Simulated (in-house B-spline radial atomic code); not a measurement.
**Po²⁸⁺: excited configurations in jj coupling**

Aim: the energies of several excited configurations of Po²⁸⁺ above a reference configuration, each from its own self-consistent run.

Method: Dirac-Hartree-Fock, average of configuration, Fermi nucleus, basis-set limit. Code: in-house B-spline radial atomic code version 1.

**1. What is computed**

| Quantity | Value |
| --- | --- |
| element | polonium (Z = 84) |
| charge | +28 |
| electrons | 56 |
| configuration | 1s2 2s2 2p6 3s2 3p6 3d10 4s2 4p6 4d10 4f-6 4f+4 |
| Hamiltonian | Dirac-Coulomb |
| nucleus | Fermi, rms radius 5.563 fm |

In configurations, a minus sign after the shell means j = l − 1/2 and a plus sign j = l + 1/2; the count of electrons follows.

The run's settings:

```ini
Z = 84
electrons = 56.0
configuration = 1s2 2s2 2p6 3s2 3p6 3d10 4s2 4p6 4d10 4f-6 4f+4
hamiltonian = dirac
method = hf
spin_polarised = False
nucleus = fermi
rms_radius = 5.5628
mass_number = 209
atomic_mass = 208.982430361
speed_of_light = 137.035999084
```

The reference is known from an earlier run: -21867.167031 hartree in all. Up to eight levels, counted from the top:

```csv
orbital,occupation,energy (eV),<r> (bohr)
3d5/2,6,-3580.09,0.1566
4s1/2,2,-1827.95,0.3629
4p1/2,2,-1693.69,0.3621
4p3/2,4,-1540.12,0.3917
4d3/2,4,-1323.16,0.3883
4d5/2,6,-1285.05,0.3981
4f5/2,6,-1008.68,0.3826
4f7/2,4,-998.22,0.3873
```

**2. Configuration 1s2 2s2 2p6 3s2 3p6 3d10 4s2 4p6 4d10 4f-1 4f+8 8s1**

Settings: those of step 1 with these lines changed.

```diff
@@ -2,3 +2,3 @@
 electrons = 56.0
-configuration = 1s2 2s2 2p6 3s2 3p6 3d10 4s2 4p6 4d10 4f-6 4f+4
+configuration = 1s2 2s2 2p6 3s2 3p6 3d10 4s2 4p6 4d10 4f-1 4f+8 8s1
 hamiltonian = dirac
```

Main fields of the result record, rounded:

```text
{
  "status": "converged",
  "iterations": 9,
  "energy [hartree]": {"total": -21838.8883025, "kinetic": 25669.0645486, "nuclear": -53560.5504821, "coulomb": 6414.38362097, "exact_exchange": -361.785989951},
  "breit [hartree]": {"gaunt": 29.94582, "retardation": -3.165701, "frequency_dependence": -0.6352229},
  "qed [hartree]": {"self_energy": 23.0999, "uehling": -5.059813, "wichmann_kroll": 0.240592},
  "total_with_corrections [hartree]": -21794.428428,
  "orbitals [hartree, bohr; first row names the columns]": [
    ["name", "occ", "eps", "<r>"],
    ["1s1/2", 2.0, -3478.812, 0.015538],
    ["2s1/2", 2.0, -661.17336, 0.064637],
    ["2p1/2", 2.0, -635.79044, 0.052976],
    ["2p3/2", 4.0, -545.36766, 0.062105],
    ["3s1/2", 2.0, -188.28413, 0.16752],
    ["3p1/2", 2.0, -176.77919, 0.15824],
    ["3p3/2", 4.0, -156.29435, 0.1747],
    ["3d3/2", 4.0, -137.68583, 0.15139],
    ["3d5/2", 6.0, -133.70698, 0.15673],
    ["4s1/2", 2.0, -68.754123, 0.36141],
    ["4p1/2", 2.0, -63.514583, 0.36066],
    ["4p3/2", 4.0, -58.23341, 0.38936],
    ["4d3/2", 4.0, -49.570405, 0.38656],
    ["4d5/2", 6.0, -49.046969, 0.39437],
    ["4f5/2", 1.0, -38.446371, 0.3783],
    ["4f7/2", 8.0, -38.377793, 0.38166],
    ["8s1/2", 1.0, -9.4759863, 2.304]
  ],
  "sum_r [bohr^k]": {"-1": 637.6965, "1": 16.06065, "2": 11.02282},
  "energy_minus_base [hartree]": 28.2787281,
  "energy_minus_base_with_corrections [hartree]": 28.254296
}
```

It took 1.5 s on 1 thread, shared host.

energy_minus_base is the energy less that of the reference run.

**3. 1s2 2s2 2p6 3s2 3p6 3d10 4s2 4p6 4d10 4f-6 4f+3 6s1**

Settings: those of step 2 with these lines changed.

```diff
@@ -2,3 +2,3 @@
 electrons = 56.0
-configuration = 1s2 2s2 2p6 3s2 3p6 3d10 4s2 4p6 4d10 4f-1 4f+8 8s1
+configuration = 1s2 2s2 2p6 3s2 3p6 3d10 4s2 4p6 4d10 4f-6 4f+3 6s1
 hamiltonian = dirac
```

Main fields:

```text
{
  "status": "converged",
  "iterations": 9,
  "energy [hartree]": {"total": -21850.0932756, "kinetic": 25684.5769009, "nuclear": -53617.651976, "coulomb": 6443.5180013, "exact_exchange": -360.536201785},
  "breit [hartree]": {"gaunt": 29.99549, "retardation": -3.166698, "frequency_dependence": -0.6344914},
  "qed [hartree]": {"self_energy": 23.10318, "uehling": -5.061547, "wichmann_kroll": 0.2406706},
  "total_with_corrections [hartree]": -21805.5823512,
  "orbitals [hartree, bohr; first row names the columns]": [
    ["name", "occ", "eps", "<r>"],
    ["1s1/2", 2.0, -3478.1675, 0.015538],
    ["2s1/2", 2.0, -660.54902, 0.064637],
    ["2p1/2", 2.0, -635.16535, 0.052979],
    ["2p3/2", 4.0, -544.73347, 0.062104],
    ["3s1/2", 2.0, -187.70202, 0.16754],
    ["3p1/2", 2.0, -176.38468, 0.15841],
    ["3p3/2", 4.0, -155.59372, 0.17464],
    ["3d3/2", 4.0, -137.44702, 0.15185],
    ["3d5/2", 6.0, -132.8642, 0.15648],
    ["4s1/2", 2.0, -68.260975, 0.36158],
    ["4p1/2", 2.0, -63.336566, 0.36068],
    ["4p3/2", 4.0, -57.597892, 0.38989],
    ["4d3/2", 4.0, -49.670791, 0.38585],
    ["4d5/2", 6.0, -48.170558, 0.39567],
    ["4f5/2", 6.0, -38.153276, 0.37831],
    ["4f7/2", 3.0, -37.731422, 0.38296],
    ["6s1/2", 1.0, -19.485285, 1.1292]
  ],
  "sum_r [bohr^k]": {"-1": 638.3763, "1": 14.88091, "2": 6.532256},
  "energy_minus_base [hartree]": 17.073755,
  "energy_minus_base_with_corrections [hartree]": 17.1003728
}
```

Wall time 1.3 s (1 thread, shared host).

**4. Run with 1s2 2s2 2p6 3s2 3p6 3d10 4s2 4p6 4d-4 4d+5 4f-2 4f+8 7f+1**

Settings: those of step 3 with these lines changed.

```diff
@@ -2,3 +2,3 @@
 electrons = 56.0
-configuration = 1s2 2s2 2p6 3s2 3p6 3d10 4s2 4p6 4d10 4f-6 4f+3 6s1
+configuration = 1s2 2s2 2p6 3s2 3p6 3d10 4s2 4p6 4d-4 4d+5 4f-2 4f+8 7f+1
 hamiltonian = dirac
```

Main fields:

```text
{
  "status": "converged",
  "iterations": 9,
  "energy [hartree]": {"total": -21828.6785385, "kinetic": 25657.8149388, "nuclear": -53545.0133014, "coulomb": 6417.5013058, "exact_exchange": -358.981481792},
  "breit [hartree]": {"gaunt": 29.91094, "retardation": -3.159493, "frequency_dependence": -0.6347805},
  "qed [hartree]": {"self_energy": 23.09367, "uehling": -5.059069, "wichmann_kroll": 0.2405585},
  "total_with_corrections [hartree]": -21784.2524278,
  "orbitals [hartree, bohr; first row names the columns]": [
    ["name", "occ", "eps", "<r>"],
    ["1s1/2", 2.0, -3478.9816, 0.015538],
    ["2s1/2", 2.0, -661.23943, 0.064629],
    ["2p1/2", 2.0, -635.90615, 0.052969],
    ["2p3/2", 4.0, -545.4254, 0.062092],
    ["3s1/2", 2.0, -188.12719, 0.16749],
    ["3p1/2", 2.0, -176.66819, 0.15822],
    ["3p3/2", 4.0, -156.12579, 0.17464],
    ["3d3/2", 4.0, -137.62554, 0.15139],
    ["3d5/2", 6.0, -133.52965, 0.15686],
    ["4s1/2", 2.0, -68.567985, 0.36161],
    ["4p1/2", 2.0, -63.425449, 0.36081],
    ["4p3/2", 4.0, -57.991103, 0.3897],
    ["4d3/2", 4.0, -49.553615, 0.38663],
    ["4d5/2", 5.0, -48.905491, 0.39453],
    ["4f5/2", 2.0, -38.328222, 0.37886],
    ["4f7/2", 8.0, -38.146372, 0.38231],
    ["7f7/2", 1.0, -9.9081527, 1.9932]
  ],
  "sum_r [bohr^k]": {"-1": 637.5116, "1": 15.74353, "2": 9.60184},
  "energy_minus_base [hartree]": 38.4884921,
  "energy_minus_base_with_corrections [hartree]": 38.4302963
}
```

Wall time 1.4 s (1 thread, shared host).

**5. Configuration 1s2 2s2 2p6 3s2 3p6 3d10 4s2 4p6 4d10 4f-3 4f+6 7p-1**

Settings: those of step 4 with these lines changed.

```diff
@@ -2,3 +2,3 @@
 electrons = 56.0
-configuration = 1s2 2s2 2p6 3s2 3p6 3d10 4s2 4p6 4d-4 4d+5 4f-2 4f+8 7f+1
+configuration = 1s2 2s2 2p6 3s2 3p6 3d10 4s2 4p6 4d10 4f-3 4f+6 7p-1
 hamiltonian = dirac
```

Main fields:

```text
{
  "status": "converged",
  "iterations": 9,
  "energy [hartree]": {"total": -21842.2489595, "kinetic": 25673.8684026, "nuclear": -53579.8118809, "coulomb": 6422.28010381, "exact_exchange": -358.585584946},
  "breit [hartree]": {"gaunt": 29.96168, "retardation": -3.166558, "frequency_dependence": -0.6348679},
  "qed [hartree]": {"self_energy": 23.09416, "uehling": -5.059015, "wichmann_kroll": 0.2405579},
  "total_with_corrections [hartree]": -21797.778712,
  "orbitals [hartree, bohr; first row names the columns]": [
    ["name", "occ", "eps", "<r>"],
    ["1s1/2", 2.0, -3478.5724, 0.015538],
    ["2s1/2", 2.0, -660.94437, 0.064638],
    ["2p1/2", 2.0, -635.56881, 0.052977],
    ["2p3/2", 4.0, -545.13732, 0.062105],
    ["3s1/2", 2.0, -188.0724, 0.16754],
    ["3p1/2", 2.0, -176.65181, 0.1583],
    ["3p3/2", 4.0, -156.03847, 0.17468],
    ["3d3/2", 4.0, -137.61722, 0.15157],
    ["3d5/2", 6.0, -133.39495, 0.15663],
    ["4s1/2", 2.0, -68.572947, 0.36151],
    ["4p1/2", 2.0, -63.470968, 0.3606],
    ["4p3/2", 4.0, -57.99913, 0.38955],
    ["4d3/2", 4.0, -49.633893, 0.38624],
    ["4d5/2", 6.0, -48.71716, 0.39486],
    ["4f5/2", 3.0, -38.352132, 0.37824],
    ["4f7/2", 6.0, -38.140911, 0.38212],
    ["7p1/2", 1.0, -12.568373, 1.7096]
  ],
  "sum_r [bohr^k]": {"-1": 637.9258, "1": 15.46466, "2": 8.374421},
  "energy_minus_base [hartree]": 24.9180711,
  "energy_minus_base_with_corrections [hartree]": 24.904012
}
```

Wall time 1.4 s (1 thread, shared host).

**6. The excitation energies**

| net move | configuration | energy above the reference (eV) | with Breit, QED, recoil (eV) | largest <r> (bohr) |
| --- | --- | --- | --- | --- |
| 4f7/2 → 6s | 1s2 2s2 2p6 3s2 3p6 3d10 4s2 4p6 4d10 4f-6 4f+3 6s1 | 464.60 | 465.32 | 1.13 |
| 3×4f5/2 → 2×4f7/2, 7p1/2 | 1s2 2s2 2p6 3s2 3p6 3d10 4s2 4p6 4d10 4f-3 4f+6 7p-1 | 678.06 | 677.67 | 1.71 |
| 5×4f5/2 → 4×4f7/2, 8s | 1s2 2s2 2p6 3s2 3p6 3d10 4s2 4p6 4d10 4f-1 4f+8 8s1 | 769.50 | 768.84 | 2.30 |
| 4d5/2, 4×4f5/2 → 4×4f7/2, 7f7/2 | 1s2 2s2 2p6 3s2 3p6 3d10 4s2 4p6 4d-4 4d+5 4f-2 4f+8 7f+1 | 1047.33 | 1045.74 | 1.99 |

What this shows: At the bottom stands 4f7/2 → 6s (464.60 eV), at the top 4d5/2, 4×4f5/2 → 4×4f7/2, 7f7/2 (1047.33 eV). 1 of them lies more than 2 % above the ionisation threshold that Koopmans' theorem gives (998.22 eV), where such states can decay by emitting an electron. These are averages over configurations, without correlation, not spectroscopic levels.
